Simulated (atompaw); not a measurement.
# Pseudopotential generation for ytterbium: PAW (atompaw), PBE

Task: generate the file, and judge it by its logarithmic derivatives, its ghosts and its cutoff.

The numbers are computed with atompaw 4.2.0.5 (PBE, scalar-relativistic, spin-unpolarised reference atom).

**1. Starting point**

Typed settings, in words:

```
element                 : ytterbium (Yb, Z = 70)
type                    : PAW
frozen core             : [Kr] 4d10
valence charge          : 24
reference configuration : 4f14 5s2 5p6 5d0 6s2 6p0
partial waves           : 5s (bound); 6s (bound); 5p (bound); 6p (bound, empty); 5d (bound, empty); 5d channel at 2.9 Ry; 4f (bound); 4f channel at -0.11 Ry
local potential         : troulliermartins scheme with l = 4 at 0 Ry, radius 2.05 bohr
core correction         : smooth core density matched at 1.80 bohr
augmentation charge     : sinc compensation charge, radius 2.80 bohr; PAW radius 3.00 bohr; waves and projectors: bloechl
```

The nodes and maxima of the atom's own shells, from an earlier all-electron run, set the scale for the radii.

All-electron outer shells of the reference configuration (PBE, scalar-relativistic, ld1.x):

| shell | level (eV) | outermost node (bohr) | outermost maximum (bohr) |
| --- | --- | --- | --- |
| 4p | -338.25 | 0.26 | 0.48 |
| 4d | -177.93 | 0.24 | 0.49 |
| 5s | -54.92 | 0.58 | 1.07 |
| 5p | -27.42 | 0.62 | 1.24 |
| 6s | -3.92 | 1.47 | 3.28 |
| 4f | -3.01 | – | 0.49 |
| 6p | -1.11 | 1.81 | 4.66 |
| 5d | -0.67 | 0.70 | 2.12 |

**2. Generation**

Contents of Yb.input:

```
Yb 70
GGA-PBE scalarrelativistic loggrid 2001 logderivrange -6 5 276
6 6 5 4 0 0
6 1 0
5 2 0
0 0 0
c
c
c
c
v
v
c
c
c
v
v
c
c
v
v
3
3.00 2.80 2.05 1.80
n
n
y
2.9
n
y
-0.11
n
bloechl sinc
4 0 troulliermartins
PWSCFOUT
UPFDX 0.0125d0 UPFXMIN -7.d0 UPFZMESH 70.d0
END
```

On the command line:

```sh
$ atompaw < Yb.input > Yb.log
```

The output, the file Yb (summary file):

```text
 Completed calculations for Yb (AE)

 Exchange-correlation type: GGA, Perdew-Burke-Ernzerhof

 Radial integration grid is logarithmic 
 r0 =   9.7284957E-05 h =   6.8099470E-03   n =      2001 rmax =   8.0000000E+01

 Scalar relativistic calculation

 AEatom converged in  72 iterations
   nz     =  70.00
   delta  =       1.908638266126E-15

 All Electron Orbital energies:         
  n  l      occupancy      energy
  1  0      2.0000000E+00 -4.5014853E+03
  2  0      2.0000000E+00 -7.6265601E+02
  3  0      2.0000000E+00 -1.7190184E+02
  4  0      2.0000000E+00 -3.3818710E+01
  5  0      2.0000000E+00 -4.0371736E+00
  6  0      2.0000000E+00 -2.8813372E-01
  2  1      6.0000000E+00 -6.7208929E+02
  3  1      6.0000000E+00 -1.4460612E+02
  4  1      6.0000000E+00 -2.4861437E+01
  5  1      6.0000000E+00 -2.0157664E+00
  6  1      0.0000000E+00 -8.1342736E-02
  3  2      1.0000000E+01 -1.1139965E+02
  4  2      1.0000000E+01 -1.3078161E+01
  5  2      0.0000000E+00 -4.9093277E-02
  4  3      1.4000000E+01 -2.2178771E-01

 Total energy
   Total                    :   -28119.60969856126758

 ---
 Completed calculations for Yb (SC)

 Exchange-correlation type: GGA, Perdew-Burke-Ernzerhof

 Radial integration grid is logarithmic 
 r0 =   9.7284957E-05 h =   6.8099470E-03   n =      2001 rmax =   8.0000000E+01

 Scalar relativistic calculation

 SCatom converged in   4 iterations
   nz     =  70.00
   delta  =       1.173813590436E-14

 Valence Electron Orbital energies:         
  n  l      occupancy      energy
   5  0      2.0000000E+00 -4.0371736E+00
   6  0      2.0000000E+00 -2.8813372E-01
   5  1      6.0000000E+00 -2.0157664E+00
   6  1      0.0000000E+00 -8.1342736E-02
   5  2      0.0000000E+00 -4.9093277E-02
   4  3      1.4000000E+01 -2.2178771E-01

 Total energy
   Total                    :   -28119.60969856706652
   Valence                  :    -1011.40768072749438

 PAW parameters: 
       lmax =            3
         rc =    3.0029675806369642     
        irc =         1519
   rc_shape =    2.8052684544984214     
    rc_vloc =    2.0507978645467251     
    rc_core =    1.8018850621023030     
   Vloc: Norm-conserving Troullier-Martins with l= 4;e=   0.0000E+00
   Projector type: Bloechl + Gram-Schmidt ortho.
   Sinc^2 compensation charge shape zeroed at   2.8053E+00

 Number of basis functions     8
 No.   n  nodes  l      Energy         Cp coeff         Occ
  1    5    4    0   -0.4037174E+01 -0.5023063E+01  0.2000000E+01
  2    6    5    0   -0.2881337E+00 -0.5907395E+01  0.2000000E+01
  3    5    3    1   -0.2015766E+01 -0.2963651E+01  0.6000000E+01
  4    6    4    1   -0.8134274E-01 -0.3994183E+01  0.0000000E+00
  5    5    2    2   -0.4909328E-01 -0.1553516E+01  0.0000000E+00
  6  999    3    2    0.2900000E+01 -0.2862671E+01  0.0000000E+00
  7    4    0    3   -0.2217877E+00  0.8115763E+01  0.1400000E+02
  8  999    1    3   -0.1100000E+00  0.1053879E+02  0.0000000E+00

 Eigenvalues of overlap operator (in the basis of projectors):
    1        7.94578982E-02
    2        3.32992518E-01
    3        4.44692585E-01
    4        1.23948983E+00
    5        3.15897215E+00
    6        6.74633448E+00
    7        1.30219045E+01
    8        1.50656898E+02

 Orbital leakage outside PAW augmentation regions
   orb  is_core?  %out_of_sphere
   1 0    T           0.00
   2 0    T           0.00
   3 0    T           0.00
   4 0    T           0.00
   5 0    F           0.12
   6 0    F          72.41
   2 1    T           0.00
   3 1    T           0.00
   4 1    T           0.00
   5 1    F           1.20
   6 1    F          93.53
   3 2    T           0.00
   4 2    T           0.00
   5 2    F          57.52
   4 3    F           0.64

 Summary of PAW energies
   Total valence energy     :  -1011.40767991835344
   Smooth energy            :   -107.32098661727323
   One center               :   -904.08669330108023
   Smooth kinetic           :     65.84665087428519
   Vloc energy              :   -151.90128030929483
   Smooth exch-corr         :    -30.89518659993263
   One-center xc            :   -554.65320366541755
```

It took 42 s on 1 thread of Intel Xeon Platinum 8488C, shared host.

Partial waves on a coarse radial grid (AE all-electron, PS pseudo):

```csv
r (bohr),6p AE,6p PS,5d AE,5d PS
0.115,-0.0413,-0.0067,0.1163,0.0013
0.231,-0.0161,-0.0261,-0.0039,0.0104
0.346,0.0815,-0.0548,-0.1517,0.0330
0.462,0.0846,-0.0890,-0.1753,0.0724
0.577,0.0236,-0.1229,-0.1099,0.1269
0.692,-0.0505,-0.1517,-0.0099,0.1923
0.808,-0.1117,-0.1714,0.0942,0.2624
0.923,-0.1505,-0.1795,0.1869,0.3287
1.038,-0.1681,-0.1757,0.2646,0.3860
1.154,-0.1677,-0.1613,0.3277,0.4310
1.269,-0.1536,-0.1387,0.3765,0.4625
1.385,-0.1295,-0.1103,0.4139,0.4826
1.500,-0.0989,-0.0787,0.4413,0.4938
1.615,-0.0644,-0.0454,0.4610,0.4991
1.731,-0.0273,-0.0110,0.4747,0.5010
1.846,0.0103,0.0232,0.4834,0.5009
1.962,0.0479,0.0575,0.4883,0.4995
2.077,0.0844,0.0910,0.4904,0.4972
2.192,0.1195,0.1236,0.4902,0.4941
2.308,0.1531,0.1555,0.4884,0.4904
2.423,0.1847,0.1859,0.4853,0.4863
2.538,0.2143,0.2149,0.4813,0.4817
2.654,0.2423,0.2424,0.4766,0.4767
2.769,0.2680,0.2680,0.4715,0.4715
2.885,0.2919,0.2919,0.4659,0.4659
3.000,0.3138,0.3138,0.4602,0.4602
```

**3. Does it scatter like the atom?**

Taken from the files of the generation run. The phase is arctan(r·u′/u) with u = r·R, unwrapped, with energies in Ry. A pole is an energy at which the radial function vanishes at the test radius. The pseudo phase is shifted by a multiple of π to meet the all-electron one at the reference energy. Levels narrower than the energy grid can be missing from the poles. The last column is the largest difference on the grid between −1 and +1 Ry.

| channel | radius (bohr) | reference (Ry) | poles AE | poles PS | window around the reference with phases within 0.05 rad (Ry) | largest difference near zero (rad) |
| --- | --- | --- | --- | --- | --- | --- |
| s | 3.00 | -0.29 | -4.01, 1.82 | -4.01, 1.51, 4.42 | below 1.6 | 0.023 |
| p | 3.00 | -0.08 | -1.93, 3.13 | -1.93, 2.88 | below 3.6 | 0.018 |
| d | 3.00 | -0.05 | 0.66 | 0.66 | the whole range | 0.001 |
| f | 3.00 | -0.22 | -0.22, 3.40 | -0.22, 4.01 | below 1.3 | 0.009 |

Phases (rad) along the scan:

| E (Ry) | s AE | s PS | f AE | f PS |
| --- | --- | --- | --- | --- |
| -6.00 | 1.424 | 1.423 | 1.442 | 1.443 |
| -5.52 | 1.416 | 1.415 | 1.438 | 1.438 |
| -5.04 | 1.406 | 1.405 | 1.432 | 1.433 |
| -4.56 | 1.391 | 1.390 | 1.426 | 1.427 |
| -4.08 | 1.183 | 1.181 | 1.419 | 1.420 |
| -3.60 | -1.753 | -1.754 | 1.411 | 1.412 |
| -3.12 | -1.778 | -1.779 | 1.402 | 1.402 |
| -2.64 | -1.804 | -1.806 | 1.390 | 1.391 |
| -2.16 | -1.840 | -1.841 | 1.376 | 1.377 |
| -1.68 | -1.893 | -1.895 | 1.359 | 1.359 |
| -1.20 | -1.988 | -1.991 | 1.334 | 1.335 |
| -0.72 | -2.205 | -2.207 | 1.297 | 1.297 |
| -0.24 | -2.937 | -2.938 | 0.471 | 0.471 |
| 0.24 | -4.102 | -4.114 | -1.921 | -1.921 |
| 0.72 | -4.477 | -4.495 | -2.065 | -2.062 |
| 1.20 | -4.617 | -4.647 | -2.429 | -2.401 |
| 1.68 | -4.695 | -4.747 | -3.558 | -3.417 |
| 2.16 | -4.750 | -4.865 | -4.322 | -4.233 |
| 2.64 | -4.798 | -5.273 | -4.556 | -4.492 |
| 3.12 | -4.850 | -7.449 | -4.667 | -4.606 |
| 3.60 | -4.918 | -7.733 | -4.741 | -4.672 |
| 4.08 | -5.032 | -7.818 | -4.807 | -4.718 |
| 4.56 | -5.302 | -7.867 | -4.888 | -4.755 |

**4. Cutoff and ghost test in a Bessel basis**

This step uses the generator's waves and projectors in a separate script. Basis: spherical Bessel functions vanishing at 20 bohr, q² up to the cutoff; potential fixed at the reference.

All-electron valence levels (Ry): 5s -4.0372, 6s -0.2881, 5p -2.0158, 6p -0.0813, 5d -0.0491, 4f -0.2218. The lowest levels of each channel (Ry) by cutoff; the last column sums, over occupied levels, occupation times the distance from the level at 400 Ry. A positive value at high cutoff is not a bound level.

| cutoff (Ry) | s #1 | s #2 | p #1 | p #2 | d #1 | f #1 | Σ f·Δε (mRy) |
| --- | --- | --- | --- | --- | --- | --- | --- |
| 8 | -3.2971 | -0.2726 | -1.0028 | -0.0485 | 0.0111 | 0.0147 | 10900.3 |
| 15 | -3.9751 | -0.2848 | -1.8525 | -0.0768 | -0.0174 | -0.1635 | 1927.0 |
| 25 | -4.0318 | -0.2880 | -2.0099 | -0.0810 | -0.0451 | -0.2085 | 233.1 |
| 40 | -4.0359 | -0.2881 | -2.0151 | -0.0813 | -0.0490 | -0.2211 | 17.1 |
| 45 | -4.0366 | -0.2881 | -2.0153 | -0.0813 | -0.0490 | -0.2216 | 6.0 |
| 55 | -4.0371 | -0.2881 | -2.0156 | -0.0813 | -0.0491 | -0.2218 | 1.0 |
| 60 | -4.0371 | -0.2881 | -2.0157 | -0.0813 | -0.0491 | -0.2218 | 0.4 |
| 80 | -4.0372 | -0.2881 | -2.0158 | -0.0813 | -0.0491 | -0.2218 | 0.1 |
| 400 | -4.0372 | -0.2881 | -2.0158 | -0.0813 | -0.0491 | -0.2218 | 0.0 |

The sum stays within 10 mRy from 45 Ry and within 1 mRy from 60 Ry. The sum leaves out empty levels, which can need more. Ghost test: no level below the all-electron spectrum of its channel (s, p, d, f tested).

**5. Outcome**

| quantity | value |
| --- | --- |
| cutoffs for 10 and 1 mRy, occupied levels | 45 Ry and 60 Ry |
| bound ghosts | none found |
| largest phase difference near zero energy, channels read | 0.023 rad |
| lowest eigenvalue of the overlap (Bessel basis) | 0.280 (s) |
| share of valence orbitals outside the PAW sphere | 5s 0 %, 6s 72 %, 5p 1 %, 6p 94 %, 5d 58 %, 4f 1 % |
| UPF file | written |

It counts as of middling hardness, with 45 Ry needed at the looser tolerance. It is free of bound ghosts as far as tested. Near zero energy the phases of the channels with partial waves agree within 0.023 rad. These are tests on the free atom; a crystal test is still owed.
